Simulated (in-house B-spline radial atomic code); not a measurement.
**Cs⁴³⁺: binding energies from hole states**

Aim: binding energies of the shells of Cs⁴³⁺, from runs with electrons taken out, set against the orbital energies of the parent.

The numbers are computed with in-house B-spline radial atomic code version 1 (Dirac-Hartree-Fock, average of configuration, Fermi nucleus, basis-set limit), except any that are marked as measured or tabulated.

**1. The system**

* element: caesium (Z = 55)
* charge: +43
* electrons: 12
* configuration: [Ne] 3s2
* Hamiltonian: Dirac-Coulomb
* nucleus: Fermi, rms radius 4.804 fm

The outer shells:

[Ne] 3s2
```
[Ne] core
3s [↑↓]
```

Settings, as recorded:

```ini
Z = 55
electrons = 12.0
configuration = [Ne] 3s2
hamiltonian = dirac
method = hf
spin_polarised = False
nucleus = fermi
rms_radius = 4.8041
mass_number = 133
atomic_mass = 132.905451958
speed_of_light = 137.035999084
```

From the earlier run of the reference: total energy -6044.521145 hartree. Levels, eight at most:

| orbital | occupation | energy (eV) | <r> (bohr) |
| --- | --- | --- | --- |
| 1s1/2 | 2 | -39046.9 | 0.02608 |
| 2s1/2 | 2 | -8459.97 | 0.1094 |
| 2p1/2 | 2 | -8134.01 | 0.09229 |
| 2p3/2 | 4 | -7767.47 | 0.09782 |
| 3s1/2 | 2 | -3396.36 | 0.2652 |

**2. The 1s hole**

The settings differ from step 1 so:

```diff
@@ -1,4 +1,4 @@
 Z = 55
-electrons = 12.0
-configuration = [Ne] 3s2
+electrons = 11.0
+configuration = 1s1 2s2 2p6 3s2
 hamiltonian = dirac
```

From the run's result record (rounded, not every field):

```text
{
  "status": "converged",
  "iterations": 7,
  "energy [hartree]": {"total": -4610.43459005, "kinetic": 4957.14075193, "nuclear": -9994.56508446, "coulomb": 488.735194404, "exact_exchange": -61.7454519249},
  "breit [hartree]": {"gaunt": 2.183052, "retardation": -0.2638046, "frequency_dependence": -0.0315959},
  "qed [hartree]": {"self_energy": 2.778996, "uehling": -0.38481, "wichmann_kroll": 0.009395167},
  "recoil [hartree]": 0.01607728,
  "total_with_corrections [hartree]": -4606.1272797,
  "orbitals [hartree, bohr; first row names the columns]": [
    ["name", "occ", "eps", "<r>"],
    ["1s1/2", 1.0, -1469.5471, 0.026],
    ["2s1/2", 2.0, -321.49244, 0.10798],
    ["2p1/2", 2.0, -311.464, 0.090563],
    ["2p3/2", 4.0, -297.13798, 0.096115],
    ["3s1/2", 2.0, -129.7165, 0.26088]
  ],
  "sum_r [bohr^k]": {"-1": 181.7223, "1": 1.329301, "2": 0.2482139},
  "energy_minus_base [hartree]": 1434.08656,
  "energy_minus_base_with_corrections [hartree]": 1429.30811
}
```

It took 0.18 s on 1 thread, shared host.

energy_minus_base is the energy less that of the reference run.

**3. The 2s hole**

The settings differ from step 2 so:

```diff
@@ -2,3 +2,3 @@
 electrons = 11.0
-configuration = 1s1 2s2 2p6 3s2
+configuration = 1s2 2s1 2p6 3s2
 hamiltonian = dirac
```

Results of the run:

```text
{
  "status": "converged",
  "iterations": 7,
  "energy [hartree]": {"total": -5733.7457056, "kinetic": 6173.23701349, "nuclear": -12387.3425691, "coulomb": 566.804816265, "exact_exchange": -86.4449662323},
  "breit [hartree]": {"gaunt": 5.243113, "retardation": -0.4712668, "frequency_dependence": -0.06178341},
  "qed [hartree]": {"self_energy": 4.432353, "uehling": -0.6292914, "wichmann_kroll": 0.01537782},
  "recoil [hartree]": 0.01803833,
  "total_with_corrections [hartree]": -5725.1991654,
  "orbitals [hartree, bohr; first row names the columns]": [
    ["name", "occ", "eps", "<r>"],
    ["1s1/2", 2.0, -1445.4638, 0.02608],
    ["2s1/2", 1.0, -318.92784, 0.10925],
    ["2p1/2", 2.0, -306.72764, 0.091677],
    ["2p3/2", 4.0, -293.05088, 0.097162],
    ["3s1/2", 2.0, -128.93583, 0.26203]
  ],
  "sum_r [bohr^k]": {"-1": 225.2292, "1": 1.257465, "2": 0.2387173},
  "energy_minus_base [hartree]": 310.77544,
  "energy_minus_base_with_corrections [hartree]": 310.236219
}
```

Run time: 0.18 s. Hardware: 1 thread, shared host.

**4. The 2p1/2 hole**

In configurations, a minus sign after the shell means j = l − 1/2 and a plus sign j = l + 1/2; the count of electrons follows.

The settings differ from step 3 so:

```diff
@@ -2,3 +2,3 @@
 electrons = 11.0
-configuration = 1s2 2s1 2p6 3s2
+configuration = 1s2 2s2 2p-1 2p+4 3s2
 hamiltonian = dirac
```

Results of the run:

```text
{
  "status": "converged",
  "iterations": 7,
  "energy [hartree]": {"total": -5745.78336385, "kinetic": 6188.27814866, "nuclear": -12403.6279813, "coulomb": 556.649131712, "exact_exchange": -87.0826629513},
  "breit [hartree]": {"gaunt": 4.990219, "retardation": -0.4318247, "frequency_dependence": -0.05899197},
  "qed [hartree]": {"self_energy": 4.696108, "uehling": -0.6636682, "wichmann_kroll": 0.01620138},
  "recoil [hartree]": 0.01910917,
  "total_with_corrections [hartree]": -5737.21621065,
  "orbitals [hartree, bohr; first row names the columns]": [
    ["name", "occ", "eps", "<r>"],
    ["1s1/2", 2.0, -1447.3829, 0.026059],
    ["2s1/2", 2.0, -318.70795, 0.10877],
    ["2p1/2", 1.0, -308.49801, 0.091458],
    ["2p3/2", 4.0, -294.30145, 0.09697],
    ["3s1/2", 2.0, -129.16573, 0.26193]
  ],
  "sum_r [bohr^k]": {"-1": 225.5255, "1": 1.272851, "2": 0.2416892},
  "energy_minus_base [hartree]": 298.737781,
  "energy_minus_base_with_corrections [hartree]": 298.219174
}
```

It took 0.17 s on 1 thread, shared host.

**5. The 2p3/2 hole**

The settings differ from step 4 so:

```diff
@@ -2,3 +2,3 @@
 electrons = 11.0
-configuration = 1s2 2s2 2p-1 2p+4 3s2
+configuration = 1s2 2s2 2p-2 2p+3 3s2
 hamiltonian = dirac
```

Results of the run:

```text
{
  "status": "converged",
  "iterations": 7,
  "energy [hartree]": {"total": -5759.23033194, "kinetic": 6231.47408314, "nuclear": -12463.4861275, "coulomb": 560.423454726, "exact_exchange": -87.6417423277},
  "breit [hartree]": {"gaunt": 5.163601, "retardation": -0.431402, "frequency_dependence": -0.04454843},
  "qed [hartree]": {"self_energy": 4.673037, "uehling": -0.6648649, "wichmann_kroll": 0.01623385},
  "recoil [hartree]": 0.01901067,
  "total_with_corrections [hartree]": -5750.49926433,
  "orbitals [hartree, bohr; first row names the columns]": [
    ["name", "occ", "eps", "<r>"],
    ["1s1/2", 2.0, -1446.5415, 0.026063],
    ["2s1/2", 2.0, -318.4991, 0.10881],
    ["2p1/2", 2.0, -307.76745, 0.091567],
    ["2p3/2", 3.0, -294.19325, 0.097019],
    ["3s1/2", 2.0, -129.12635, 0.262]
  ],
  "sum_r [bohr^k]": {"-1": 226.6139, "1": 1.267951, "2": 0.2407416},
  "energy_minus_base [hartree]": 285.290813,
  "energy_minus_base_with_corrections [hartree]": 284.93612
}
```

Run time: 0.18 s. Hardware: 1 thread, shared host.

**6. The 3s hole**

The settings differ from step 5 so:

```diff
@@ -2,3 +2,3 @@
 electrons = 11.0
-configuration = 1s2 2s2 2p-2 2p+3 3s2
+configuration = 1s2 2s2 2p6 3s1
 hamiltonian = dirac
```

Results of the run:

```text
{
  "status": "converged",
  "iterations": 7,
  "energy [hartree]": {"total": -5919.71462079, "kinetic": 6383.54260257, "nuclear": -12819.7169657, "coulomb": 612.828715772, "exact_exchange": -96.3689734385},
  "breit [hartree]": {"gaunt": 5.49507, "retardation": -0.4837436, "frequency_dependence": -0.05975345},
  "qed [hartree]": {"self_energy": 4.616433, "uehling": -0.6544888, "wichmann_kroll": 0.01598635},
  "recoil [hartree]": 0.01891278,
  "total_with_corrections [hartree]": -5910.7662047,
  "orbitals [hartree, bohr; first row names the columns]": [
    ["name", "occ", "eps", "<r>"],
    ["1s1/2", 2.0, -1439.8066, 0.026079],
    ["2s1/2", 2.0, -314.99725, 0.10943],
    ["2p1/2", 2.0, -303.24725, 0.092179],
    ["2p3/2", 4.0, -289.73906, 0.097695],
    ["3s1/2", 1.0, -128.19647, 0.26365]
  ],
  "sum_r [bohr^k]": {"-1": 233.0907, "1": 1.109808, "2": 0.1762808},
  "energy_minus_base [hartree]": 124.806524,
  "energy_minus_base_with_corrections [hartree]": 124.66918
}
```

Run time: 0.21 s. Hardware: 1 thread, shared host.

Radial density 4πr²n(r) and radial functions P(r) = rR(r):

| r (bohr) | 4πr²n | 2p3/2 | 3s1/2 |
| --- | --- | --- | --- |
| 0.00163 | 5.140 | 0.0118 | 0.2637 |
| 0.00228 | 8.851 | 0.0224 | 0.3448 |
| 0.00318 | 14.75 | 0.0419 | 0.4426 |
| 0.00444 | 23.66 | 0.0780 | 0.5554 |
| 0.00620 | 35.95 | 0.1429 | 0.6733 |
| 0.00865 | 50.60 | 0.2569 | 0.7740 |
| 0.0121 | 64.36 | 0.4517 | 0.8180 |
| 0.0169 | 71.39 | 0.7642 | 0.7427 |
| 0.0235 | 67.99 | 1.2229 | 0.4803 |
| 0.0328 | 59.32 | 1.8383 | -0.0198 |
| 0.0458 | 60.16 | 2.5171 | -0.6911 |
| 0.0640 | 74.84 | 3.0294 | -1.2534 |
| 0.0893 | 78.04 | 3.0517 | -1.2164 |
| 0.125 | 49.25 | 2.4019 | -0.2091 |
| 0.174 | 17.57 | 1.3586 | 1.3467 |
| 0.243 | 6.922 | 0.4788 | 2.2436 |
| 0.339 | 2.939 | 0.0884 | 1.6959 |
| 0.474 | 0.3679 | 0.0065 | 0.6058 |
| 0.661 | 0.007617 | 0.0001 | 0.0872 |
| 0.923 | 1.334e-05 | 0.0000 | 0.0036 |

Clear maxima of the radial density (full grid of the record): 0.017, 0.076 bohr.

X-ray form factor of the spherical density:

| sinθ/λ (1/Å) | f (electrons) |
| --- | --- |
| 0 | 11.000 |
| 0.1 | 10.987 |
| 0.2 | 10.948 |
| 0.3 | 10.885 |
| 0.4 | 10.797 |
| 0.6 | 10.555 |
| 0.8 | 10.237 |
| 1 | 9.861 |
| 1.4 | 9.004 |
| 1.8 | 8.101 |
| 2.5 | 6.599 |
| 4 | 4.011 |
| 6 | 2.084 |

**7. Results**

| hole | ΔSCF (eV) | with Breit, QED, recoil (eV) | −ε of the parent (eV) | −ε less ΔSCF (eV) |
| --- | --- | --- | --- | --- |
| 1s | 39023.5 | 38893.5 | 39046.9 | 23.42 |
| 2s | 8456.63 | 8441.96 | 8459.97 | 3.34 |
| 2p1/2 | 8129.07 | 8114.96 | 8134.01 | 4.94 |
| 2p3/2 | 7763.16 | 7753.51 | 7767.47 | 4.32 |
| 3s | 3396.16 | 3392.42 | 3396.36 | 0.21 |

What this shows: Relaxation of the remaining electrons brings each binding energy under −ε, by 23.4 eV for 1s and 0.21 eV for 3s. The difference of the 1s and 2p3/2 holes gives a Kα1 line at 31139.9 eV for this charge state (with Breit, QED and recoil). The spin-orbit splitting of the 2p hole is 361.45 eV with those corrections. Values are for the free ion, measured from the vacuum level.
